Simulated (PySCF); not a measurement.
# C₂H₆Te: NMR shieldings, part 2 of 2

PySCF 2.14.0. Atoms count from 0. The steps go on from the part before.

### 6 NMR shieldings: PBE/pcSseg-1 Te:us-x2c-TZVPall-2c in dichloromethane, spin–orbit

Job settings and geometry (Å):

```
{"job": {"xc": "PBE", "basis": {"default": "pcSseg-1", "Te": "us-x2c-TZVPall-2c"}, "rel": "so", "solvent": "dichloromethane", "kind": "hnmr"}, "charge": 0, "multiplicity": 1}
Te     0.005550     0.008920    -1.491420
C      1.559970    -0.016730     0.010540
H      1.485120    -0.911570     0.615620
H      1.479070     0.856440     0.644940
H      2.516550    -0.005850    -0.492760
C     -1.561000     0.018000    -0.004310
H     -1.501390     0.913020     0.602350
H     -1.468990    -0.855330     0.628630
H     -2.514880    -0.006890    -0.513590
```

Level: PBE/pcSseg-1 Te:us-x2c-TZVPall-2c GIAO NMR shielding, X2C with spin-orbit coupling, screened-nuclear two-electron part, Gaussian nuclei, IEF-PCM dichloromethane.

What it wrote:

```text
spin-free SCF
coarse grid: 33224 points
cycle   1  E = -6872.9919123115  dE = -3.356e-01  |g| = 5.024e-01  |ddm| = 1.508e+01
cycle   2  E = -6872.8672906732  dE =  1.246e-01  |g| = 8.017e-01  |ddm| = 1.114e+00
cycle   3  E = -6873.0483129937  dE = -1.810e-01  |g| = 1.269e-01  |ddm| = 7.836e-01
cycle   4  E = -6873.0513265209  dE = -3.014e-03  |g| = 4.381e-02  |ddm| = 1.775e-01
cycle   5  E = -6873.0515296263  dE = -2.031e-04  |g| = 6.859e-03  |ddm| = 3.531e-02
cycle   6  E = -6873.0515351812  dE = -5.555e-06  |g| = 1.377e-03  |ddm| = 6.117e-03
final grid: 68696 points
cycle   7  E = -6873.0489416025  dE = -1.245e-06  |g| = 2.713e-03  |ddm| = 3.635e-03
cycle   8  E = -6873.0489412898  dE =  3.127e-07  |g| = 2.386e-03  |ddm| = 4.245e-03
cycle   9  E = -6873.0489418808  dE = -5.910e-07  |g| = 7.504e-04  |ddm| = 3.000e-03
cycle  10  E = -6873.0489419330  dE = -5.216e-08  |g| = 4.586e-04  |ddm| = 9.212e-04
cycle  11  E = -6873.0489419827  dE = -4.975e-08  |g| = 1.456e-05  |ddm| = 3.736e-04
cycle  12  E = -6873.0489419828  dE = -3.092e-11  |g| = 5.398e-06  |ddm| = 1.487e-05
converged SCF energy = -6873.0489419828
two-component SCF
cycle   1  E = -6872.2198794642  dE = -6.872e+03  |FDS-SDF| = 5.324e+01
cycle   2  E = -6874.1276213851  dE = -1.908e+00  |FDS-SDF| = 8.304e-02
cycle   3  E = -6874.1276268362  dE = -5.451e-06  |FDS-SDF| = 1.414e-02
cycle   4  E = -6874.1276276934  dE = -8.572e-07  |FDS-SDF| = 8.294e-03
cycle   5  E = -6874.1276322957  dE = -4.602e-06  |FDS-SDF| = 1.197e-03
cycle   6  E = -6874.1276324845  dE = -1.888e-07  |FDS-SDF| = 3.073e-04
cycle   7  E = -6874.1276325003  dE = -1.579e-08  |FDS-SDF| = 6.697e-05
converged, E = -6874.1276325003

Field gradients (au) and densities at the nuclei (bohr^-3)
atom        Vxx        Vyy        Vzz        centre      nuclear mean
  0 Te     2.9998     7.0825   -10.0824     208576.228     206803.737
  1 C     -0.1046    -0.1226     0.2272        114.411        114.411
  2 H     -0.1616    -0.1639     0.3255          0.383          0.383
  3 H     -0.1621    -0.1643     0.3264          0.383          0.383
  4 H     -0.1633    -0.1663     0.3296          0.382          0.382
  5 C     -0.1038    -0.1225     0.2263        114.411        114.411
  6 H     -0.1614    -0.1639     0.3253          0.383          0.383
  7 H     -0.1619    -0.1641     0.3260          0.383          0.383
  8 H     -0.1627    -0.1657     0.3284          0.382          0.382
without picture change
  0 Te                         -10.9819                    436914.213

Core orbital energies (eV)
atom   shell        mean    spread
  0 Te 1s       -31563.073   0.000
  0 Te 2s        -4839.456   0.000
  0 Te 3s         -962.333   0.000
  0 Te 4s         -162.944   0.000
  0 Te 5s          -15.556   0.000
  0 Te 2p1/2     -4533.324   0.000
  0 Te 2p3/2     -4260.519   0.037
  0 Te 3p1/2      -836.744   0.000
  0 Te 3p3/2      -785.756   0.090
  0 Te 4p1/2      -119.841   0.000
  0 Te 4p3/2      -110.137   0.211
  0 Te 3d3/2      -564.342   0.083
  0 Te 3d5/2      -553.845   0.109
  0 Te 4d3/2       -41.361   0.257
  0 Te 4d5/2       -39.903   0.332

Shielding tensors (ppm)
atom      isotropic    diamagn.    paramagn.     s11        s22        s33       span
  0 Te     3786.99     4975.85    -1188.86    2745.20    4088.15    4527.62    1782.41
  1 C       202.87      246.29      -43.42     165.45     183.27     259.89      94.44
  2 H        29.26       29.88       -0.62      22.22      26.63      38.94      16.72
  3 H        29.30       29.95       -0.65      22.22      26.66      39.01      16.78
  4 H        30.13       28.06        2.06      23.81      25.95      40.62      16.81
  5 C       202.92      246.34      -43.42     165.53     183.19     260.04      94.51
  6 H        29.23       29.86       -0.63      22.17      26.61      38.92      16.74
  7 H        29.30       29.98       -0.69      22.18      26.68      39.03      16.85
  8 H        30.11       28.04        2.06      23.80      25.93      40.59      16.79
```

Wall time 28 s (1 thread of Arm Neoverse V1, shared host); peak memory 0.8 GiB.

Key values:

```csv
quantity,value
energy from spin-orbit coupling,-1.0787 Eh
```

### 7 NMR shieldings: PBE/pcSseg-1 Te:us-x2c-TZVPall-2c in dichloromethane, spin-free

Settings changed since step 6:

```diff
@@ -1,2 +1,2 @@
-{"job": {"xc": "PBE", "basis": {"default": "pcSseg-1", "Te": "us-x2c-TZVPall-2c"}, "rel": "so", "solvent": "dichloromethane", "kind": "hnmr"}, "charge": 0, "multiplicity": 1}
+{"job": {"xc": "PBE", "basis": {"default": "pcSseg-1", "Te": "us-x2c-TZVPall-2c"}, "rel": "sf", "solvent": "dichloromethane", "kind": "hnmr"}, "charge": 0, "multiplicity": 1}
 Te     0.005550     0.008920    -1.491420
```

Level: PBE/pcSseg-1 Te:us-x2c-TZVPall-2c GIAO NMR shielding, spin-free X2C, Gaussian nuclei, IEF-PCM dichloromethane.

What it wrote:

```text
spin-free SCF
coarse grid: 33224 points
cycle   1  E = -6872.9919123115  dE = -3.356e-01  |g| = 5.024e-01  |ddm| = 1.508e+01
cycle   2  E = -6872.8672906732  dE =  1.246e-01  |g| = 8.017e-01  |ddm| = 1.114e+00
cycle   3  E = -6873.0483129937  dE = -1.810e-01  |g| = 1.269e-01  |ddm| = 7.836e-01
cycle   4  E = -6873.0513265209  dE = -3.014e-03  |g| = 4.381e-02  |ddm| = 1.775e-01
cycle   5  E = -6873.0515296263  dE = -2.031e-04  |g| = 6.859e-03  |ddm| = 3.531e-02
cycle   6  E = -6873.0515351812  dE = -5.555e-06  |g| = 1.377e-03  |ddm| = 6.117e-03
final grid: 68696 points
cycle   7  E = -6873.0489416025  dE = -1.245e-06  |g| = 2.713e-03  |ddm| = 3.635e-03
cycle   8  E = -6873.0489412898  dE =  3.127e-07  |g| = 2.386e-03  |ddm| = 4.245e-03
cycle   9  E = -6873.0489418808  dE = -5.910e-07  |g| = 7.504e-04  |ddm| = 3.000e-03
cycle  10  E = -6873.0489419330  dE = -5.216e-08  |g| = 4.586e-04  |ddm| = 9.212e-04
cycle  11  E = -6873.0489419827  dE = -4.975e-08  |g| = 1.456e-05  |ddm| = 3.736e-04
cycle  12  E = -6873.0489419828  dE = -3.092e-11  |g| = 5.398e-06  |ddm| = 1.487e-05
converged SCF energy = -6873.0489419828
check of the scalar solution
cycle   1  E = -6873.0489419827  dE = -6.873e+03  |FDS-SDF| = 5.919e+00
cycle   2  E = -6873.0505776237  dE = -1.636e-03  |FDS-SDF| = 3.543e-03
cycle   3  E = -6873.0505776242  dE = -4.366e-10  |FDS-SDF| = 1.641e-04
cycle   4  E = -6873.0505776230  dE =  1.145e-09  |FDS-SDF| = 1.565e-04
cycle   5  E = -6873.0505776248  dE = -1.834e-09  |FDS-SDF| = 3.943e-05
converged, E = -6873.0505776248

Field gradients (au) and densities at the nuclei (bohr^-3)
atom        Vxx        Vyy        Vzz        centre      nuclear mean
  0 Te     2.9914     7.1171   -10.1085     208433.964     206661.475
  1 C     -0.1059    -0.1242     0.2301        114.410        114.410
  2 H     -0.1616    -0.1638     0.3254          0.383          0.383
  3 H     -0.1621    -0.1642     0.3262          0.383          0.383
  4 H     -0.1632    -0.1664     0.3295          0.382          0.382
  5 C     -0.1051    -0.1241     0.2292        114.410        114.410
  6 H     -0.1614    -0.1638     0.3252          0.383          0.383
  7 H     -0.1619    -0.1640     0.3258          0.383          0.383
  8 H     -0.1626    -0.1657     0.3283          0.382          0.382
without picture change
  0 Te                         -11.0220                    436931.629

Core orbital energies (eV)
atom   shell        mean    spread
  0 Te 1s       -31565.013   0.000
  0 Te 2s        -4839.838   0.000
  0 Te 3s         -962.435   0.000
  0 Te 4s         -162.981   0.000
  0 Te 5s          -15.569   0.000
  0 Te 2p        -4347.931   0.060
  0 Te 3p         -802.148   0.149
  0 Te 4p         -113.267   0.347
  0 Te 3d         -558.098   0.120
  0 Te 4d          -40.510   0.373

Shielding tensors (ppm)
atom      isotropic    diamagn.    paramagn.     s11        s22        s33       span
  0 Te     2673.34     5419.17    -2745.82    1943.45    2471.31    3605.26    1661.81
  1 C       177.43      246.20      -68.77     157.34     185.77     189.17      31.83
  2 H        29.88       29.82        0.07      23.24      27.27      39.13      15.89
  3 H        29.91       29.88        0.03      23.26      27.31      39.17      15.91
  4 H        30.52       28.04        2.48      24.13      26.83      40.59      16.46
  5 C       177.53      246.25      -68.72     157.40     186.10     189.10      31.70
  6 H        29.85       29.80        0.06      23.20      27.24      39.12      15.92
  7 H        29.92       29.92       -0.00      23.23      27.33      39.18      15.95
  8 H        30.50       28.02        2.47      24.12      26.81      40.56      16.44
```

It took 11 s on 1 thread of Arm Neoverse V1, shared host; peak memory 0.8 GiB.

### 8 Shieldings side by side

```csv
run,Te0,C1,C5,H2,H6,H7,H3,time
"step 2, PBE/pcSseg-1 Te:us-x2c-TZVPall-2c, spin–orbit",3692.0,203.9,204.0,29.3,29.3,29.3,29.3,35 s
"step 3, PBE/pcSseg-1 Te:us-x2c-TZVPall-2c, spin-free",2569.2,177.1,177.2,30.0,30.0,30.0,30.0,12 s
"step 4, PBE/pcSseg-1 Te:us-x2c-TZVPall-2c in water, spin–orbit",3804.2,202.7,202.7,29.3,29.2,29.3,29.3,31 s
"step 5, PBE/pcSseg-1 Te:us-x2c-TZVPall-2c in water, spin-free",2692.3,177.5,177.6,29.9,29.8,29.9,29.9,12 s
"step 6, PBE/pcSseg-1 Te:us-x2c-TZVPall-2c in dichloromethane, spin–orbit",3787.0,202.9,202.9,29.3,29.2,29.3,29.3,28 s
"step 7, PBE/pcSseg-1 Te:us-x2c-TZVPall-2c in dichloromethane, spin-free",2673.3,177.4,177.5,29.9,29.9,29.9,29.9,11 s
```

### 9 What came out

What follows sums up all 2 parts.

| quantity | value |
| --- | --- |
| energy from spin-orbit coupling (step 2, PBE/pcSseg-1 Te:us-x2c-TZVPall-2c, spin–orbit) | -1.0788 Eh |
| shieldings (step 2, PBE/pcSseg-1 Te:us-x2c-TZVPall-2c, spin–orbit) | Te0 3692.0, C1 203.9, C5 204.0 ppm |
| shieldings (step 3, PBE/pcSseg-1 Te:us-x2c-TZVPall-2c, spin-free) | Te0 2569.2, C1 177.1, C5 177.2 ppm |
| energy from spin-orbit coupling (step 4, PBE/pcSseg-1 Te:us-x2c-TZVPall-2c in water, spin–orbit) | -1.0787 Eh |
| shieldings (step 4, PBE/pcSseg-1 Te:us-x2c-TZVPall-2c in water, spin–orbit) | Te0 3804.2, C1 202.7, C5 202.7 ppm |
| shieldings (step 5, PBE/pcSseg-1 Te:us-x2c-TZVPall-2c in water, spin-free) | Te0 2692.3, C1 177.5, C5 177.6 ppm |
| energy from spin-orbit coupling (step 6, PBE/pcSseg-1 Te:us-x2c-TZVPall-2c in dichloromethane, spin–orbit) | -1.0787 Eh |
| shieldings (step 6, PBE/pcSseg-1 Te:us-x2c-TZVPall-2c in dichloromethane, spin–orbit) | Te0 3787.0, C1 202.9, C5 202.9 ppm |
| shieldings (step 7, PBE/pcSseg-1 Te:us-x2c-TZVPall-2c in dichloromethane, spin-free) | Te0 2673.3, C1 177.4, C5 177.5 ppm |

What this shows: A contracted two-component basis is stiff near heavy nuclei, so the absolute shieldings of the heavy atoms from it are rough. In step 2, Te0 has the widest tensor, 1915 ppm. Te0 moves most between the runs, by 1235 ppm; the labels say what changes from run to run.
